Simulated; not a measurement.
# TaBiBr5: a trial structure relaxed, part 3 of 3

Where does TaBiBr5 go from the start given, YbGa5Co type (P4/mmm, No. 123)?

DFT PBE, scalar-relativistic, plane waves, PAW. The steps go on from the part before.

## 5. Variant: structure, mp_grid.grid [5, 5, 4], spin_polarized left out

input.yaml

```yaml
crystal:
  lattice:
    - [4.8201239476, 0.0, 0.0]
    - [0.0, 4.8201239476, 0.0]
    - [0.0, 0.0, 8.2554553799]
  atoms:
    - { symbol: Ta, position: [0.0, 0.0, 0.0] }
    - { symbol: Bi, position: [0.0, 0.0, 0.5] }
    - { symbol: Br, position: [0.5, 0.5, 0.0] }
    - { symbol: Br, position: [0.5, 0.0, 0.2766393127] }
    - { symbol: Br, position: [0.0, 0.5, 0.2766393127] }
    - { symbol: Br, position: [0.5, 0.0, 0.7233606873] }
    - { symbol: Br, position: [0.0, 0.5, 0.7233606873] }
basis:
  ecutwfc: 420
kpoints:
  mp_grid: { grid: [5, 5, 4] }
hamiltonian:
  xc: pbe
scf:
  occupations: { method: gaussian, width: 0.1 }
output:
  forces: true
  eigenvalues: true
  stress: true
```

Run with:

```
dft run input.yaml --threads 1 --pin off --max-ram 2560MiB --backend cpu --events-out ev --progress --plain --runs-dir out
```

The program printed:

```text
Warning: RAYON_NUM_THREADS=1 ignored (pool sized by the plan → 1); use --threads N
Engine: dft, aarch64-unknown-linux-gnu
Pseudopotentials: kind: paw
Pseudopotential: Ta, paw, valence charge 13, recommended cutoff 420 eV (normal), Ta.paw
Pseudopotential: Bi, paw, valence charge 15, recommended cutoff 420 eV (normal), Bi.paw
Pseudopotential: Br, paw, valence charge 7, recommended cutoff 420 eV (normal), Br.paw
Functional definition: PBE
  parameter kappa = 0.804
  parameter beta = 0.06672455060314922
  exchange = pbe_x(kappa = kappa, mu = beta*pi^2/3)
  correlation = pbe_c(beta = beta)
Crystal: 7 atoms, lattice volume = 191.804 Å³
Basis set: ecut = 420 eV, 3695 PW (Γ), exchange–correlation on 72×72×120 points (8 copies of the dense FFT grid, shifted against one another)
Bands: 39, of which v1, the nominal top of the filled ones, is band 32 counted from 1 (31 counted from 0)
Symmetry: 16 space group operations
Space group: P4/mmm (ITA 123), of the structure as read, at distance tolerance 5.8e-5 Å
k-points: 18 of 100
Non-local potential: Ta, projectors of the file, l = 0: 3, l = 1: 2, l = 2: 2, l = 3: 1
Non-local potential: Bi, projectors of the file, l = 0: 2, l = 1: 2, l = 2: 2, l = 3: 2
Non-local potential: Br, projectors of the file, l = 0: 2, l = 1: 2, l = 2: 2
PAW form: soft (Blöchl's): semilocal exchange-correlation on the pseudo side does not see the compensation charge
PAW one-centre angular grid: Ta, 590 points (default); XC on 64 Gauss nodes
PAW one-centre angular grid: Bi, 590 points (default); XC on 64 Gauss nodes
PAW one-centre angular grid: Br, 110 points (default); XC on 64 Gauss nodes
Initial density: superposition of atomic densities (neutral atoms: chi_scale 0, normalization atom), corrected by the library's trained network
Initial wavefunctions: pseudopotential atomic-orbital guess
Functional: x = pbe(κ = 0.804, μ = 0.2195149727645171), c = pbe(β = 0.06672455060314922)
SCF iter   1: F=—  HF=-36242.074508 eV  |F-HF|=—  |Δ(HF+E_count)|=         —  Δρ=5.92e-3  dr2=6.67e-2  ethr=1.77e-3  ⟨swp⟩=8.0  Hψ=3310  notcnv=0
preconditioner: auto → LDOS  [metal: Δε(μ)=0.025 eV  Ē_g=7.141 eV  σ=0.100 eV  W_gap=0.14  n_scr=36 (ndim 8)  ℏωp=18.0 eV  f_vac=0.031  D(μ)=7.92/eV (n_scr^D=66)  β→1.0]
SCF iter   2: F=—  HF=-36242.073652 eV  |F-HF|=—  |Δ(HF+E_count)|=   8.56e-4  Δρ=1.53e-3  dr2=4.69e-3  ethr=1.06e-4  ⟨swp⟩=2.4  Hψ=1056  notcnv=0
SCF iter   3: F=—  HF=-36242.074331 eV  |F-HF|=—  |Δ(HF+E_count)|=   6.79e-4  Δρ=1.40e-3  dr2=4.70e-3  ethr=7.44e-6  ⟨swp⟩=2.0  Hψ=1151  notcnv=0
SCF iter   4: F=—  HF=-36242.073565 eV  |F-HF|=—  |Δ(HF+E_count)|=   7.66e-4  Δρ=4.03e-4  dr2=5.55e-4  ethr=7.44e-6  ⟨swp⟩=2.0  Hψ=1006  notcnv=0
SCF iter   5: F=—  HF=-36242.073515 eV  |F-HF|=—  |Δ(HF+E_count)|=   5.02e-5  Δρ=1.87e-4  dr2=8.52e-5  ethr=8.81e-7  ⟨swp⟩=1.6  Hψ=734  notcnv=0
SCF iter   6: F=—  HF=-36242.073536 eV  |F-HF|=—  |Δ(HF+E_count)|=   2.14e-5  Δρ=8.24e-5  dr2=3.31e-5  ethr=1.35e-7  ⟨swp⟩=2.0  Hψ=1033  notcnv=0
SCF iter   7: F=—  HF=-36242.073533 eV  |F-HF|=—  |Δ(HF+E_count)|=   3.44e-6  Δρ=2.29e-5  dr2=3.96e-6  ethr=5.26e-8  ⟨swp⟩=1.9  Hψ=763  notcnv=0
SCF iter   8: F=—  HF=-36242.073532 eV  |F-HF|=—  |Δ(HF+E_count)|=   1.31e-7  Δρ=7.76e-6  dr2=2.32e-7  ethr=6.29e-9  ⟨swp⟩=2.0  Hψ=855  notcnv=0
SCF iter   9: F=-36242.073532 eV  HF=-36242.073532 eV  |F-HF|=1.03e-8  |Δ(HF+E_count)|=   2.41e-8  Δρ=2.45e-6  dr2=2.27e-8  ethr=1.59e-10  ⟨swp⟩=8.1  Hψ=2955  notcnv=0
SCF 1 converged in 9 iterations: F = -36242.073532 eV  dr2 = 2.27e-8
SCF converged after 9 iterations
Free energy (F): -36242.073532 eV
Harris-Foulkes:  -36242.073532 eV  (|F-HF|=1.03e-8)
Internal energy: -36242.034127 eV  (E = F + TS)
E sigma→0 (E₀):  -36242.053830 eV
Entropy (-TS):   -0.039405 eV (-5.629 meV/atom)
Fermi energy:    7.380645 eV
--- Per-component energies (eV) ---
  E_band       = -405.155117
  E_kinetic    = 1323.669121
  E_local      = -3569.545658  (includes V_loc(G=0)·N_el)
  E_nonlocal   = 926.648858
  E_hartree    = 1112.769581
  E_xc         = -1684.176039
  E_vxc        = -855.812813  (∫ρ·V_xc dr)
  E_paw        = -30292.080348  (= ΣΔE_a)
  E_vpaw       = -455.655396  (= ΣTr[D̂ρ^β])
  E_aug_tail   = -0.000269  (compensation charges beyond the density's cutoff)
  E_ewald      = -4059.319373
  E_smearing   = -0.039405  (= −TS)
  E_closure    = 0.000000  (closes the sum)
  Σ components = -36242.073532   (vs F -36242.073532, Δ=0.00e0)
--- Forces (eV/Å), atoms counted from 1 ---
  atom   1  Ta    -0.00000000     0.00000000     0.00000000
  atom   2  Bi    -0.00000000    -0.00000000     0.00000000
  atom   3  Br     0.00000000     0.00000000     0.00000000
  atom   4  Br     0.00000000     0.00000000    -0.30152512
  atom   5  Br     0.00000000     0.00000000    -0.30152512
  atom   6  Br     0.00000000     0.00000000     0.30152512
  atom   7  Br     0.00000000     0.00000000     0.30152512
  max |Σ_I F_I| component: 5.13e-30 eV/Å
--- Stress (GPa, compression-positive) ---
       -0.895585       0.000000       0.000000
        0.000000      -0.895585       0.000000
        0.000000       0.000000      -2.147733
  P = ⅓ Tr σ = -1.3130 GPa (-13.130 kbar)
--- Band table (eV; the first three rows and the last of 18) ---
  k-point 0: bands = ["-62.6292", "-28.9986", "-28.9986", "-28.9460", "-16.4975", "-16.4815", "-16.4815", "-16.4809", "-16.4753", "-8.8105", "-8.2106", "-7.3418", "-7.2124", "-7.0987", "-3.3623", "2.0826", "2.0826", "2.9403", "2.9403", "3.1129", "3.1311", "3.4943", "4.2762", "4.2762", "5.0718", "5.7479", "5.7479", "5.9341", "5.9855", "5.9855", "6.8685", "7.1014", "7.1086", "7.5291", "7.8400", "7.8400", "8.0425", "8.6016", "8.6016"]
  k-point 1: bands = ["-62.6292", "-28.9986", "-28.9986", "-28.9460", "-16.4975", "-16.4815", "-16.4815", "-16.4809", "-16.4753", "-8.7542", "-8.3149", "-7.3312", "-7.2236", "-7.0376", "-3.3821", "2.1031", "2.1031", "2.8472", "2.8472", "3.0236", "3.2998", "3.6653", "4.4767", "4.4767", "4.7420", "5.6281", "5.6281", "5.8402", "6.0879", "6.0879", "6.3515", "7.1016", "7.1386", "7.2807", "7.2807", "7.7295", "8.9928", "9.1866", "9.1866"]
  k-point 2: bands = ["-62.6292", "-28.9986", "-28.9986", "-28.9460", "-16.4975", "-16.4815", "-16.4815", "-16.4809", "-16.4752", "-8.6587", "-8.4531", "-7.3179", "-7.2377", "-6.9816", "-3.4021", "2.1267", "2.1267", "2.7628", "2.7628", "3.0002", "3.4108", "4.0962", "4.1769", "4.7053", "4.7053", "5.5174", "5.5174", "5.8504", "5.8790", "6.1573", "6.1573", "6.9140", "6.9140", "7.1018", "7.2758", "7.9053", "9.5799", "9.5799", "9.9474"]
  k-point 17: bands = ["-62.6292", "-28.9998", "-28.9998", "-28.9457", "-16.4875", "-16.4874", "-16.4860", "-16.4826", "-16.4734", "-7.9622", "-7.8195", "-7.7764", "-7.6269", "-7.1387", "-4.1989", "0.9268", "2.3795", "2.4735", "2.6483", "2.7094", "2.9312", "3.4912", "3.6520", "5.0974", "5.2201", "5.7887", "5.9081", "6.0975", "6.2673", "6.5178", "6.9273", "7.4199", "7.5418", "7.6420", "7.7701", "7.8099", "9.3526", "9.6435", "10.3645"]
```

Run time: 8.2 s. Hardware: 1 thread of Arm Neoverse V1, shared host; peak memory 0.46 GiB.

```csv
run,ending,energy change,pressure (GPa),gap (eV),abs. moment (μB),force (eV/Å),cycles,time
step 4,converged,0,0.0,0.00,3.31,0.00,-,3.7 min
variant,converged,+66.8 meV/atom,-1.3,0.00,0.00,0.30,9,8.2 s
```


## 6. Results

The summary covers parts 1 to 3. Changes of volume or cell count from the first structure of part 1.

Formation energies count from the elements, computed with the same settings in runs not shown here.

| quantity | value |
| --- | --- |
| cell | a = 4.820 Å, b = 4.820 Å, c = 8.255 Å, α = 90.00°, β = 90.00°, γ = 90.00° |
| space group | P4/mmm (No. 123) |
| volume | 27.40 Å³/atom |
| gap on the mesh | none (metal) |
| formation energy from the elements | +0.311 eV/atom |
| largest moment | 2.15 μB |

In words: The space group stayed P4/mmm, and from the first guess the volume went from 27.46 to 27.40 Å³/atom. The formation energy of +0.31 eV/atom is positive, so the elements lie lower than this structure; another structure of the compound can lie lower. Spin-orbit coupling is left out for Bi, Ta. An odd count of electrons in a cell without spin polarisation forces a partly filled band, so those cells are metals by count; spin or a larger cell could change that.
